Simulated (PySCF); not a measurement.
**[Ra(Cp)2I]−: forces at shaken geometries**

How stiff is [Ra(Cp)2I]−? Its atoms are displaced at random by several amounts. It is a constructed species; whether it can be made isn't addressed.

Program: PySCF 2.14.0. Level of theory: PBE, Ra CRENBL with ECP78, C def2-SVP, H def2-SVP, I def2-SVP with ECP28; scalar-relativistic core potentials, no spin–orbit coupling. These are calculated values, not measurements.

5 further runs of the same task are left out: 2 for a known fault of the program, 3 that didn't finish.

## Step 1: Where the work starts

22 atoms, charge -1, spin multiplicity 1.

Bond lengths: Ra1–C2 3.153 Å, Ra1–C3 3.151 Å, Ra1–C4 3.148 Å, Ra1–C5 3.149 Å, Ra1–C6 3.147 Å, Ra1–C12 3.153 Å, Ra1–C13 3.151 Å, Ra1–C14 3.148 Å, Ra1–C15 3.149 Å, Ra1–C16 3.147 Å, Ra1–I22 3.461 Å, C2–C3 1.424 Å, C2–C6 1.426 Å, C2–H7 1.100 Å, C3–C4 1.428 Å, C3–H8 1.100 Å, C4–C5 1.425 Å, C4–H9 1.100 Å and more. Angles: C2–Ra1–C3 26.1°, C2–Ra1–C4 43.0°, C2–Ra1–C5 43.0°, C2–Ra1–C6 26.2°, C2–Ra1–C12 167.6°, C2–Ra1–C13 147.5°, C2–Ra1–C14 126.2°, C2–Ra1–C15 124.7°, C2–Ra1–C16 143.8°, C2–Ra1–I22 96.2°, C3–Ra1–C4 26.2°, C3–Ra1–C5 43.0°, C3–Ra1–C6 42.9°, C3–Ra1–C12 147.5°, C3–Ra1–C13 150.8°, C3–Ra1–C14 124.6°, C3–Ra1–C15 110.6°, C3–Ra1–C16 121.4° and more.

Geometry (Å):

```xyz
22
charge -1, multiplicity 1
Ra    0.0000    0.0000    0.4093
C     3.1196   -0.3103    0.7505
C     2.8746    1.0173    1.2050
C     2.1976    0.9374    2.4594
C     2.0252   -0.4401    2.7796
C     2.5913   -1.2115    1.7217
H     3.6388   -0.5888   -0.1778
H     3.1915    1.9400    0.6959
H     1.9014    1.7874    3.0924
H     1.5605   -0.8364    3.6944
H     2.6586   -2.3098    1.6880
C    -3.1196    0.3103    0.7505
C    -2.8746   -1.0173    1.2050
C    -2.1976   -0.9374    2.4594
C    -2.0252    0.4401    2.7796
C    -2.5913    1.2115    1.7217
H    -3.6388    0.5888   -0.1778
H    -3.1915   -1.9400    0.6959
H    -1.9014   -1.7874    3.0924
H    -1.5605    0.8364    3.6944
H    -2.6586    2.3098    1.6880
I     0.0000    0.0000   -3.0521
```

Formal oxidation states: Ra +2. Ligands: Cp is cyclopentadienyl. An earlier session relaxed this geometry at PBE, Ra CRENBL with ECP78, C def2-SVP, H def2-SVP, I def2-SVP with ECP28 (singlet, point group C2).

Its energy there is -708.270435 Eh.

## Step 2: Atoms moved at random, σ = 0.06 Å

Input file run.py (the lines that set the calculation):

```python
mol = gto.M(atom='''
Ra    -0.03745     0.00281     0.42740
C      3.19142    -0.22736     0.67212
C      2.93256     0.93644     1.19449
C      2.21611     0.90780     2.48488
C      2.08288    -0.41449     2.83097
C      2.50737    -1.12446     1.74316
H      3.58082    -0.70178    -0.28631
H      3.20175     1.91663     0.75827
H      1.94513     1.79501     3.11611
H      1.51729    -0.84675     3.72826
H      2.70646    -2.37585     1.60779
C     -3.23728     0.31169     0.75344
C     -2.86867    -1.00901     1.16587
C     -2.15859    -0.87618     2.49770
C     -2.15980     0.41124     2.79185
C     -2.55951     1.11650     1.74744
H     -3.69590     0.71265    -0.13836
H     -3.11636    -1.86714     0.64642
H     -1.76279    -1.73351     3.06759
H     -1.54906     0.82973     3.69092
H     -2.63179     2.19939     1.65143
I     -0.10459     0.03663    -2.97602''',
    basis={'Ra': 'CRENBL', 'C': 'def2-SVP', 'H': 'def2-SVP', 'I': 'def2-SVP'},
    ecp={'Ra': 'CRENBL', 'I': 'def2-SVP'},
    charge=-1, spin=0)
mf = dft.RKS(mol, xc='PBE')
mf.grids.atom_grid = (50, 194)
mf = mf.density_fit()  # fitting sets: Ra AutoAux, C def2-universal-JKFIT, H def2-universal-JKFIT, I def2-universal-JKFIT
mf.conv_tol = 1e-08; mf.max_cycle = 55
mf.kernel(dm0)  # dm0: the density of the relaxed state
```

Launch:

```console
> OMP_NUM_THREADS=4 python run.py
```

Log:

```text
init E= -708.193254619547
  HOMO = -0.085705583759458  LUMO = 0.0253645639616238  gap/eV = 3.02237
cycle= 1 E= -708.142472392374  delta_E= 0.0508  |g|= 0.315  |ddm|= 1.34
  HOMO = -0.00516440188298084  LUMO = 0.0643100102543794  gap/eV = 1.89050
cycle= 2 E= -708.032065266753  delta_E= 0.11  |g|= 0.68  |ddm|= 1.55
  HOMO = -0.0416639318814571  LUMO = 0.0611383064135556  gap/eV = 2.79739
cycle= 3 E= -708.170726166517  delta_E= -0.139  |g|= 0.0809  |ddm|= 1.08
  HOMO = -0.0472093791430197  LUMO = 0.0604108552585352  gap/eV = 2.92850
cycle= 4 E= -708.172232368731  delta_E= -0.00151  |g|= 0.0371  |ddm|= 0.17
  HOMO = -0.0459597921883983  LUMO = 0.0605271254397106  gap/eV = 2.89766
cycle= 5 E= -708.172588030753  delta_E= -0.000356  |g|= 0.00843  |ddm|= 0.0616
  HOMO = -0.0461041351489673  LUMO = 0.0604602390227242  gap/eV = 2.89976
cycle= 6 E= -708.172600517191  delta_E= -1.25e-05  |g|= 0.00538  |ddm|= 0.0189
  HOMO = -0.0460328204024485  LUMO = 0.060464904654431  gap/eV = 2.89795
cycle= 7 E= -708.172608587337  delta_E= -8.07e-06  |g|= 0.00104  |ddm|= 0.00942
  HOMO = -0.0460140161327729  LUMO = 0.0604808140625632  gap/eV = 2.89787
cycle= 8 E= -708.172608880347  delta_E= -2.93e-07  |g|= 0.000378  |ddm|= 0.00262
  HOMO = -0.0460103557297113  LUMO = 0.0604843749137345  gap/eV = 2.89787
cycle= 9 E= -708.172608916618  delta_E= -3.63e-08  |g|= 9.94e-05  |ddm|= 0.000602
  HOMO = -0.0460095923921013  LUMO = 0.0604836992817077  gap/eV = 2.89783
cycle= 10 E= -708.172608918814  delta_E= -2.2e-09  |g|= 4.64e-05  |ddm|= 0.000212
  HOMO = -0.0460066996634634  LUMO = 0.0604834550048405  gap/eV = 2.89774
Extra cycle  E= -708.172608915557  delta_E= 3.26e-09  |g|= 0.000116  |ddm|= 0.000274
converged SCF energy = -708.172608915557
```

Run time: 17 s. Hardware: 4 threads of Intel Xeon 6975P-C (Granite Rapids), shared host.

Read off: E = -708.172609 Eh (+2.662 eV from the relaxed state), HOMO -1.25 eV, LUMO 1.65 eV, Mulliken charge on Ra1 +0.82 e, largest force component 7.319 eV/Å. 

| atom | Fx | Fy | Fz (eV/Å) |
| --- | --- | --- | --- |
| Ra1 | 0.136 | 0.065 | 0.146 |
| C2 | -1.296 | -7.319 | 0.401 |
| C3 | -1.034 | 6.947 | 2.075 |
| C4 | 0.775 | 2.685 | -0.746 |
| C5 | -1.983 | -1.390 | 2.021 |
| C6 | 3.154 | -5.336 | -4.077 |
| H7 | -0.205 | 1.048 | 1.013 |
| H8 | 0.052 | 0.073 | -0.069 |
| H9 | 0.293 | -0.447 | -0.493 |
| H10 | 0.811 | 0.517 | -0.930 |
| H11 | -0.783 | 3.192 | 0.729 |
| C12 | 2.474 | -0.814 | 1.737 |
| C13 | 0.717 | 2.228 | 2.322 |
| C14 | -1.598 | -5.825 | -3.107 |
| C15 | 4.154 | 2.495 | 5.654 |
| C16 | -3.443 | 4.149 | -4.174 |
| H17 | -0.335 | -0.086 | -0.605 |
| H18 | -0.637 | -2.524 | -1.099 |
| H19 | -0.194 | 0.101 | 0.093 |
| H20 | -1.077 | -0.395 | -1.158 |
| H21 | 0.027 | 0.623 | 0.389 |
| I22 | -0.010 | 0.013 | -0.126 |

## Step 3: Atoms moved at random, σ = 0.15 Å

Input file run.py (the lines that set the calculation):

```python
mol = gto.M(atom='''
Ra    -0.05735     0.18796     0.03685
C      3.21301    -0.48679     0.45791
C      3.11312     0.89735     1.08896
C      2.01498     0.82036     2.47251
C      2.02868    -0.42142     2.68051
C      2.66739    -1.50274     1.59472
H      3.83932    -0.58966     0.03127
H      3.37782     1.98689     0.85887
H      2.06931     1.84688     3.07698
H      1.60489    -1.00477     3.65959
H      2.28757    -2.27935     1.85043
C     -3.35038     0.18696     0.70912
C     -2.88992    -0.71257     0.83344
C     -2.05816    -0.81483     2.21971
C     -2.15688     0.22846     2.85395
C     -2.61997     1.15526     1.83400
H     -3.73244     0.59671    -0.18434
H     -3.28885    -1.93463     0.96453
H     -1.80382    -1.68221     3.44021
H     -1.67895     1.17004     3.83559
H     -2.66063     2.26508     1.81526
I      0.08128     0.08702    -2.95466''',
    basis={'Ra': 'CRENBL', 'C': 'def2-SVP', 'H': 'def2-SVP', 'I': 'def2-SVP'},
    ecp={'Ra': 'CRENBL', 'I': 'def2-SVP'},
    charge=-1, spin=0)
mf = dft.RKS(mol, xc='PBE')
mf.grids.atom_grid = (50, 194)
mf = mf.density_fit()  # fitting sets: Ra AutoAux, C def2-universal-JKFIT, H def2-universal-JKFIT, I def2-universal-JKFIT
mf.conv_tol = 1e-08; mf.max_cycle = 55
mf.kernel(dm0)  # dm0: the density of the relaxed state
```

Launch:

```console
> OMP_NUM_THREADS=4 python run.py
```

Log:

```text
init E= -707.103366861211
  HOMO = -0.232817698180224  LUMO = -0.228359183244732  gap/eV = 0.12132
cycle= 1 E= -700.990381986242  delta_E= 6.11  |g|= 3.32  |ddm|= 8.48
  HOMO = 0.0324889353112779  LUMO = 0.0429280332062039  gap/eV = 0.28406
cycle= 2 E= -565.029975397558  delta_E=  136  |g|= 10.1  |ddm|=  160
  HOMO = 0.00572117465896876  LUMO = 0.048456400069788  gap/eV = 1.16288
cycle= 3 E= -701.432053461081  delta_E= -136  |g|= 3.52  |ddm|=  160
  HOMO = -0.0327737672200694  LUMO = -0.0129566839075448  gap/eV = 0.53925
cycle= 4 E= -703.009286521007  delta_E= -1.58  |g|= 3.62  |ddm|= 11.8
  HOMO = -0.0431351740253305  LUMO = 0.0210601852254424  gap/eV = 1.74684
cycle= 5 E= -707.228646490473  delta_E= -4.22  |g|= 0.658  |ddm|= 5.49
  HOMO = -0.0092124931482509  LUMO = 0.0329925957645614  gap/eV = 1.14846
cycle= 6 E= -706.932817676557  delta_E= 0.296  |g|=  1.1  |ddm|= 2.69
  HOMO = -0.0261107883637024  LUMO = 0.0407470433855348  gap/eV = 1.81929
cycle= 7 E= -707.328945487871  delta_E= -0.396  |g|= 0.309  |ddm|=  2.1
  HOMO = -0.0280471071664383  LUMO = 0.0549690164522539  gap/eV = 2.25898
cycle= 8 E= -707.335643571012  delta_E= -0.0067  |g|= 0.295  |ddm|= 0.722
  HOMO = -0.021775590193409  LUMO = 0.0551342341248073  gap/eV = 2.09282
cycle= 9 E= -707.357698884575  delta_E= -0.0221  |g|= 0.119  |ddm|= 0.499
  HOMO = -0.0259161890915047  LUMO = 0.05634527969967  gap/eV = 2.23845
cycle= 10 E= -707.360533575  delta_E= -0.00283  |g|= 0.0741  |ddm|= 0.263
  HOMO = -0.0257465215123095  LUMO = 0.0554756403263941  gap/eV = 2.21017
cycle= 11 E= -707.361984356564  delta_E= -0.00145  |g|= 0.031  |ddm|= 0.156
  HOMO = -0.0259640795671855  LUMO = 0.055464043455359  gap/eV = 2.21577
cycle= 12 E= -707.362244833326  delta_E= -0.00026  |g|= 0.00944  |ddm|= 0.055
  HOMO = -0.0259052295887239  LUMO = 0.0555010987687119  gap/eV = 2.21518
cycle= 13 E= -707.362262955712  delta_E= -1.81e-05  |g|= 0.00579  |ddm|= 0.0196
  HOMO = -0.0257921049736976  LUMO = 0.0554612538984749  gap/eV = 2.21102
cycle= 14 E= -707.362272520368  delta_E= -9.56e-06  |g|= 0.00162  |ddm|= 0.00918
  HOMO = -0.0257747627714606  LUMO = 0.0554579813374154  gap/eV = 2.21046
cycle= 15 E= -707.362273123775  delta_E= -6.03e-07  |g|= 0.000731  |ddm|= 0.00342
  HOMO = -0.0257992788292176  LUMO = 0.0554533104038768  gap/eV = 2.21100
cycle= 16 E= -707.362273275295  delta_E= -1.52e-07  |g|= 0.000187  |ddm|= 0.00133
  HOMO = -0.0257960922691262  LUMO = 0.0554561357432082  gap/eV = 2.21099
cycle= 17 E= -707.362273277444  delta_E= -2.15e-09  |g|= 0.000166  |ddm|= 0.000436
  HOMO = -0.0257943462760733  LUMO = 0.0554562430798633  gap/eV = 2.21094
cycle= 18 E= -707.362273285129  delta_E= -7.68e-09  |g|= 2.88e-05  |ddm|= 0.000224
  HOMO = -0.025797006084324  LUMO = 0.0554560005145621  gap/eV = 2.21101
Extra cycle  E= -707.362273283894  delta_E= 1.23e-09  |g|= 7.2e-05  |ddm|= 0.000128
converged SCF energy = -707.362273283894
```

It took 23 s on 4 threads of Intel Xeon 6975P-C (Granite Rapids), shared host.

It gives: E = -707.362273 Eh (+24.712 eV from the relaxed state), HOMO -0.70 eV, LUMO 1.51 eV, Mulliken charge on Ra1 +0.79 e, largest force component 50.805 eV/Å. 

| atom | Fx | Fy | Fz (eV/Å) |
| --- | --- | --- | --- |
| Ra1 | 0.413 | -0.078 | 3.231 |
| C2 | -27.238 | 5.879 | 24.134 |
| C3 | -3.527 | -1.388 | 1.221 |
| C4 | 4.686 | 9.266 | -4.415 |
| C5 | -0.251 | -11.886 | 1.757 |
| C6 | 3.696 | 17.469 | -2.562 |
| H7 | 26.278 | -5.187 | -19.307 |
| H8 | 0.209 | -1.455 | -0.501 |
| H9 | -0.642 | -2.308 | -0.832 |
| H10 | 0.575 | 1.291 | -1.911 |
| H11 | -4.394 | -11.486 | 2.086 |
| C12 | -17.619 | 46.632 | -4.349 |
| C13 | 21.041 | -50.805 | 11.064 |
| C14 | 1.884 | -12.651 | -0.598 |
| C15 | 0.430 | 15.659 | 3.942 |
| C16 | -2.888 | 0.666 | -1.421 |
| H17 | -1.618 | 1.110 | -1.220 |
| H18 | 0.754 | 2.605 | -1.944 |
| H19 | -0.689 | 0.520 | -3.811 |
| H20 | -0.977 | -3.677 | -2.247 |
| H21 | -0.197 | -0.102 | 0.173 |
| I22 | 0.071 | -0.072 | -2.493 |

## Step 4: Atoms moved at random, σ = 0.1 Å

Input file run.py (the lines that set the calculation):

```python
mol = gto.M(atom='''
Ra     0.07545    -0.08764     0.41440
C      2.98436    -0.27990     0.61877
C      2.82407     0.83646     1.07551
C      2.30308     0.95204     2.37141
C      2.00375    -0.46991     2.85560
C      2.57573    -1.14046     1.81956
H      3.58661    -0.41753    -0.05035
H      3.18173     1.86333     0.67971
H      1.85494     1.82615     3.24994
H      1.51218    -0.72334     3.68953
H      2.49729    -2.32214     1.72558
C     -3.07917     0.25029     0.76368
C     -2.97369    -0.97028     1.20371
C     -2.18353    -0.93690     2.40348
C     -2.19537     0.58123     2.72646
C     -2.33322     1.16938     1.53629
H     -3.56087     0.63155    -0.22437
H     -3.21024    -1.97710     0.68110
H     -1.88070    -1.77418     2.98661
H     -1.61550     0.67863     3.80805
H     -2.57192     2.17470     1.80976
I      0.20500     0.13562    -2.96900''',
    basis={'Ra': 'CRENBL', 'C': 'def2-SVP', 'H': 'def2-SVP', 'I': 'def2-SVP'},
    ecp={'Ra': 'CRENBL', 'I': 'def2-SVP'},
    charge=-1, spin=0)
mf = dft.RKS(mol, xc='PBE')
mf.grids.atom_grid = (50, 194)
mf = mf.density_fit()  # fitting sets: Ra AutoAux, C def2-universal-JKFIT, H def2-universal-JKFIT, I def2-universal-JKFIT
mf.conv_tol = 1e-08; mf.max_cycle = 55
mf.kernel(dm0)  # dm0: the density of the relaxed state
```

Launch:

```console
> OMP_NUM_THREADS=4 python run.py
```

Log:

```text
init E= -707.964356595123
  HOMO = -0.119523027618203  LUMO = -0.0540657118969801  gap/eV = 1.78118
cycle= 1 E= -707.863808304141  delta_E= 0.101  |g|= 0.702  |ddm|=  2.2
  HOMO = 0.0342332845760147  LUMO = 0.0631866961971408  gap/eV = 0.78786
cycle= 2 E= -707.208089258721  delta_E= 0.656  |g|= 1.61  |ddm|= 4.51
  HOMO = -0.0348655886514479  LUMO = 0.0671173988310034  gap/eV = 2.77510
cycle= 3 E= -708.004712272284  delta_E= -0.797  |g|= 0.173  |ddm|= 3.41
  HOMO = -0.0476263990851047  LUMO = 0.0584500621711541  gap/eV = 2.88649
cycle= 4 E= -708.009558040363  delta_E= -0.00485  |g|= 0.119  |ddm|= 0.562
  HOMO = -0.0439925318477818  LUMO = 0.0594823431474936  gap/eV = 2.81569
cycle= 5 E= -708.013342812864  delta_E= -0.00378  |g|= 0.0307  |ddm|= 0.207
  HOMO = -0.0435459376046959  LUMO = 0.0607047106293752  gap/eV = 2.83680
cycle= 6 E= -708.013593517514  delta_E= -0.000251  |g|= 0.0111  |ddm|= 0.0957
  HOMO = -0.0435618436980525  LUMO = 0.0605891069018867  gap/eV = 2.83409
cycle= 7 E= -708.013623554293  delta_E= -3e-05  |g|= 0.00429  |ddm|= 0.0242
  HOMO = -0.0435828923708249  LUMO = 0.0605234964355645  gap/eV = 2.83288
cycle= 8 E= -708.013628706452  delta_E= -5.15e-06  |g|= 0.001  |ddm|= 0.00933
  HOMO = -0.0435571621206316  LUMO = 0.060534098116511  gap/eV = 2.83247
cycle= 9 E= -708.013628957946  delta_E= -2.51e-07  |g|= 0.00038  |ddm|= 0.00194
  HOMO = -0.0435664455913623  LUMO = 0.060542691052996  gap/eV = 2.83295
cycle= 10 E= -708.01362899381  delta_E= -3.59e-08  |g|= 0.000134  |ddm|= 0.0009
  HOMO = -0.0435643161468876  LUMO = 0.0605430654710446  gap/eV = 2.83291
cycle= 11 E= -708.013628998637  delta_E= -4.83e-09  |g|= 4.38e-05  |ddm|= 0.000267
  HOMO = -0.04356549950146  LUMO = 0.060540769365053  gap/eV = 2.83288
Extra cycle  E= -708.013628996137  delta_E= 2.5e-09  |g|= 0.000103  |ddm|= 0.000259
converged SCF energy = -708.013628996137
```

Wall time 18 s (4 threads of Intel Xeon 6975P-C (Granite Rapids), shared host).

It gives: E = -708.013629 Eh (+6.988 eV from the relaxed state), HOMO -1.19 eV, LUMO 1.65 eV, Mulliken charge on Ra1 +0.79 e, largest force component 16.433 eV/Å. 

```
atom      Fx       Fy  Fz (eV/Å)
 Ra1  -0.724   -0.045      0.015
  C2  -4.917  -10.887      6.418
  C3  -0.728   16.433      4.618
  C4  -3.701   -0.014      5.523
  C5   3.175    5.210     -4.773
  C6   0.250   -5.334     -3.371
  H7   6.877   -2.792     -8.480
  H8  -0.345   -1.351     -0.235
  H9   1.656   -1.793     -3.282
 H10  -1.903   -1.355      3.616
 H11   0.383    1.817      0.107
 C12  -1.663    5.598     -6.144
 C13   1.410   -6.997      1.111
 C14  -1.821    3.362      0.195
 C15   5.241   -7.722      5.938
 C16  -2.207    3.000      0.016
 H17   0.533   -0.857      1.296
 H18  -0.053    1.522      0.510
 H19   0.106   -0.938      1.070
 H20  -1.260    1.074     -2.607
 H21  -0.345    2.048     -1.399
 I22   0.035    0.022     -0.141
```

## Step 5: Results

| σ (Å) | energy rise (eV) | harmonic estimate −½ F·u (eV) | largest force component (eV/Å) |
| --- | --- | --- | --- |
| 0.06 | 2.662 | 2.652 | 7.32 |
| 0.15 | 24.712 | 23.171 | 50.80 |
| 0.1 | 6.988 | 7.000 | 16.43 |

Every displacement raises the energy. For a harmonic well the rise equals −½ F·u; the two differ by at most 6 % here (a move with σ = 0.15 Å), from anharmonicity, the grid and the small forces left at the relaxed point. These are double-zeta-type bases without diffuse functions. Spin–orbit coupling is left out.
